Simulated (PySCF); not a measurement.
# CH6AlClOSi (SMILES [CH3][Al]([Cl])[O][SiH3]): levels of theory compared

Aim: a comparison of 6 runs (HF/STO-3G, HF/def2-SVP, HF/6-311G**, B3LYP/6-31G*, wB97X/6-311+G**) of CH6AlClOSi. The job is set up through a Python script.

The results are computed with PySCF 2.14.0.

### Step 1. The structure to begin with

CH6AlClOSi has 11 atoms, charge 0, and is taken as a singlet. As SMILES, `[CH3][Al]([Cl])[O][SiH3]`. The shape is that of a PBE0-D4/def2-TZVP optimisation. This is one conformer, not always the lowest.

Bond lengths: C1–Al2 1.929 Å, Al2–Cl3 2.098 Å, Al2–O4 1.678 Å, O4–Si5 1.628 Å, C1–H6 1.092 Å, C1–H7 1.094 Å, C1–H8 1.094 Å, Si5–H9 1.487 Å, Si5–H10 1.487 Å, Si5–H11 1.487 Å. Some angles: C1–Al2–Cl3 120.7°, C1–Al2–O4 122.4°, Cl3–Al2–O4 116.9°, Al2–O4–Si5 159.6°, Al2–C1–H6 111.8°, Al2–C1–H7 110.6°, Al2–C1–H8 110.7°, O4–Si5–H9 109.4°, O4–Si5–H10 110.9°, O4–Si5–H11 109.8°.

### Step 2. Energy and forces at HF/STO-3G (run 1)

Input file calc.py:

```python
import pyscf.grad
from pyscf import gto, scf

mol = gto.Mole()
mol.atom = [
    ('C', (-1.638400, 1.469000, -0.915700)),
    ('Al', (-0.175000, 0.211700, -0.917800)),
    ('Cl', (0.704300, -0.406700, -2.719400)),
    ('O', (0.455200, -0.435600, 0.496200)),
    ('Si', (1.409800, -1.313600, 1.480000)),
    ('H', (-1.993900, 1.674700, 0.095600)),
    ('H', (-1.334000, 2.414600, -1.373300)),
    ('H', (-2.476100, 1.088200, -1.506500)),
    ('H', (1.666600, -0.550400, 2.729600)),
    ('H', (2.710800, -1.615700, 0.825700)),
    ('H', (0.735900, -2.593000, 1.826400)),
]
mol.spin = 0
mol.charge = 0
mol.basis = 'sto-3g'
mol.max_memory = 1860
mol.verbose = 3
mol.build()

myscf = scf.RHF(mol)
myscf.conv_tol = 1e-10
myscf.kernel()
if not myscf.converged:
    myscf = myscf.newton().run(myscf.mo_coeff, myscf.mo_occ)

e_final = myscf.e_tot
print('E(%s) = %.9f' % ('HF', e_final))
grad = myscf.Gradients().kernel()
dip = myscf.dip_moment()
pop, q = myscf.mulliken_pop()
```

The run is started by

```console
$ OMP_NUM_THREADS=1 python calc.py
```

The program printed:

```text
converged SCF energy = -1094.12682150915
E(HF) = -1094.126821509
--------------- RHF gradients ---------------
         x                y                z
0 C    -0.0128119586     0.0101640295     0.0062796164
1 Al    -0.0123145961     0.0139743432    -0.0461016064
2 Cl     0.0039140614    -0.0027021069    -0.0081728058
3 O     0.0231527225    -0.0232453555     0.0430793216
4 Si    -0.0154151051     0.0138448800    -0.0097625158
5 H    -0.0021177558     0.0011011334     0.0082816048
6 H     0.0037145727     0.0070055771    -0.0055384767
7 H    -0.0056559108    -0.0039560858    -0.0066597482
8 H     0.0053691212     0.0163836794     0.0265643054
9 H     0.0269774478    -0.0056958012    -0.0149294770
10 H    -0.0148125993    -0.0268742932     0.0069597818
----------------------------------------------
Dipole moment(X, Y, Z, Debye): -1.14322,  0.81029,  2.43161
 ** Mulliken pop  **
pop of  0 C 1s            1.99223
pop of  0 C 2s            1.24698
pop of  0 C 2px           1.10265
pop of  0 C 2py           1.07585
pop of  0 C 2pz           0.99477
pop of  1 Al 1s           1.99942
pop of  1 Al 2s           1.98084
pop of  1 Al 3s           0.84435
pop of  1 Al 2px          1.93803
pop of  1 Al 2py          1.93671
pop of  1 Al 2pz          1.93777
pop of  1 Al 3px          0.42006
pop of  1 Al 3py          0.37675
pop of  1 Al 3pz          0.40040
pop of  2 Cl 1s           1.99998
pop of  2 Cl 2s           1.99902
pop of  2 Cl 3s           1.98674
pop of  2 Cl 2px          1.99823
pop of  2 Cl 2py          1.99879
pop of  2 Cl 2pz          1.99454
pop of  2 Cl 3px          1.90371
pop of  2 Cl 3py          1.93317
pop of  2 Cl 3pz          1.70755
pop of  3 O 1s            1.99736
pop of  3 O 2s            1.77765
pop of  3 O 2px           1.68289
pop of  3 O 2py           1.69338
pop of  3 O 2pz           1.52911
pop of  4 Si 1s           1.99961
pop of  4 Si 2s           1.98724
pop of  4 Si 3s           1.13723
pop of  4 Si 2px          1.96489
pop of  4 Si 2py          1.96501
pop of  4 Si 2pz          1.96516
pop of  4 Si 3px          0.70803
pop of  4 Si 3py          0.71901
pop of  4 Si 3pz          0.70865
pop of  5 H 1s            0.95522
pop of  6 H 1s            0.95669
pop of  7 H 1s            0.95642
pop of  8 H 1s            1.17511
pop of  9 H 1s            1.17619
pop of  10 H 1s           1.17663
 ** Mulliken atomic charges  **
charge of    0C =     -0.41247
charge of    1Al =      1.16567
charge of    2Cl =     -0.52172
charge of    3O =     -0.68040
charge of    4Si =      0.84518
charge of    5H =      0.04478
charge of    6H =      0.04331
charge of    7H =      0.04358
charge of    8H =     -0.17511
charge of    9H =     -0.17619
charge of   10H =     -0.17663
```

Wall time 2.9 s (1 thread of Intel Xeon at 2.70GHz, shared host); peak memory 0.12 GiB.

### Step 3. Energy and forces at HF/def2-SVP (run 2)

Input file calc.py:

```python
# [CH3][Al]([Cl])[O][SiH3]
from pyscf import gto, scf

mol = gto.M(
    atom='''
C       -1.638400       1.469000      -0.915700
Al      -0.175000       0.211700      -0.917800
Cl       0.704300      -0.406700      -2.719400
O        0.455200      -0.435600       0.496200
Si       1.409800      -1.313600       1.480000
H       -1.993900       1.674700       0.095600
H       -1.334000       2.414600      -1.373300
H       -2.476100       1.088200      -1.506500
H        1.666600      -0.550400       2.729600
H        2.710800      -1.615700       0.825700
H        0.735900      -2.593000       1.826400
''',
    spin=0,
    verbose=4,
    max_memory=1860,
    basis='def2-svp',
)

hf = scf.RHF(mol)
hf.conv_tol = 1e-10
hf.kernel()
if not hf.converged:
    hf = hf.newton().run(hf.mo_coeff, hf.mo_occ)

e_final = hf.e_tot
print('E(%s) = %.9f' % ('HF', e_final))
grad = hf.nuc_grad_method().kernel()
hf.analyze()
```

The run is started by

```console
$ OMP_NUM_THREADS=1 python calc.py
```

The program printed:

```text
PySCF version 2.14.0

[... 86 lines left out ...]
DFT Exchange-Correlation Energy =      -81.866714193268535
[... 15 lines left out ...]
MO #14  energy= -4.25602030529634  occ= 2
[... 13 lines left out ...]
MO #28  energy= -0.469669489731224 occ= 2
[... 13 lines left out ...]
MO #42  energy= 0.255199212788413  occ= 0
[... 13 lines left out ...]
MO #56  energy= 0.710039809102646  occ= 0
[... 13 lines left out ...]
MO #70  energy= 1.06926611157631   occ= 0
[... 13 lines left out ...]
MO #84  energy= 1.55826386770693   occ= 0
[... 13 lines left out ...]
MO #98  energy= 2.28091355478424   occ= 0
[... 13 lines left out ...]
MO #112 energy= 3.59077077100684   occ= 0
[... 126 lines left out ...]
Dipole moment(X, Y, Z, Debye): -1.03489,  0.85757,  0.79157
```

It took 21 s on 1 thread of Intel Xeon at 2.70GHz, shared host; peak memory 0.27 GiB.

Runs 3 to 5 aren't shown in full; the table further down has their settings and results.

### Step 4. Energy and gradient at wB97X/6-311+G(d,p) (run 6)

Input file calc.py:

```python
import pyscf.grad
from pyscf import gto, dft

system = gto.Mole()
system.atom = [
    ('C', (-1.638400, 1.469000, -0.915700)),
    ('Al', (-0.175000, 0.211700, -0.917800)),
    ('Cl', (0.704300, -0.406700, -2.719400)),
    ('O', (0.455200, -0.435600, 0.496200)),
    ('Si', (1.409800, -1.313600, 1.480000)),
    ('H', (-1.993900, 1.674700, 0.095600)),
    ('H', (-1.334000, 2.414600, -1.373300)),
    ('H', (-2.476100, 1.088200, -1.506500)),
    ('H', (1.666600, -0.550400, 2.729600)),
    ('H', (2.710800, -1.615700, 0.825700)),
    ('H', (0.735900, -2.593000, 1.826400)),
]
system.spin = 0
system.charge = 0
system.max_memory = 1860
system.verbose = 3
system.basis = '6-311+g**'
system.build()

mf = dft.RKS(system, xc='wb97x')
mf.conv_tol = 1e-10
mf.grids.level = 5
mf.kernel()
if not mf.converged:
    mf = mf.newton().run(mf.mo_coeff, mf.mo_occ)

e_final = mf.e_tot
print('Final energy', e_final)
grad = mf.Gradients().kernel()
dip = mf.dip_moment()
pop, q = mf.mulliken_pop()
```

The run is started by

```console
$ OMP_NUM_THREADS=1 python calc.py
```

The program printed:

```text
converged SCF energy = -1109.25447195968
Final energy -1109.2544719596806
[... 8 lines left out ...]
Dipole moment(X, Y, Z, Debye): -1.13742,  0.91736,  0.95065
[... 182 lines left out ...]
charge of   10H =     -0.15663
```

Wall time 3.7 min (1 thread of Intel Xeon at 2.70GHz, shared host); peak memory 2.2 GiB.

### Step 5. Overview of the runs

```
run                               level  integration grid  Cartesian functions   energy (Eh)  dipole moment (D)  HOMO energy (eV)  LUMO energy (eV)  wall time
  1                           HF/STO-3G                 –                   no  -1094.126822               2.81             -8.55              8.75      2.9 s
  2                         HF/def2-SVP                 –                   no  -1106.366449               1.56            -11.88              2.63       21 s
  3                         HF/6-311G**                 –                   no  -1106.815117               1.87            -11.96              2.00       26 s
  4  B3LYP/6-31G* (spherical functions)                 5                   no  -1109.230942               1.84             -8.33             -0.50       48 s
  5  B3LYP/6-31G* (Cartesian functions)                 5                  yes  -1109.239588               1.83             -8.33             -0.50       52 s
  6                     wB97X/6-311+G**                 5                   no  -1109.254472               1.74            -11.16              0.83    3.7 min
```

### Step 6. Summary of results

| quantity | value |
| --- | --- |
| run 6: total energy | -1109.25447 Eh |
| run 6: dipole moment | 1.74 D |
| run 6: HOMO energy | -11.16 eV |
| run 6: LUMO energy | 0.83 eV |
| run 6: HOMO–LUMO gap | 11.99 eV |
| run 6: largest force on an atom | 0.685 eV/Å |

The dipole moment (its size) runs from 1.56 D (HF/def2-SVP) to 2.81 D (HF/STO-3G). The HOMO–LUMO gap runs from 7.82 eV (B3LYP/6-31G*) to 17.30 eV (HF/STO-3G). The two ends differ in method and basis. Totals of different functionals can't be ranked against each other. In run 1 the basis is minimal, so the values are rough. All runs together took 6.2 min, the longest 3.7 min.
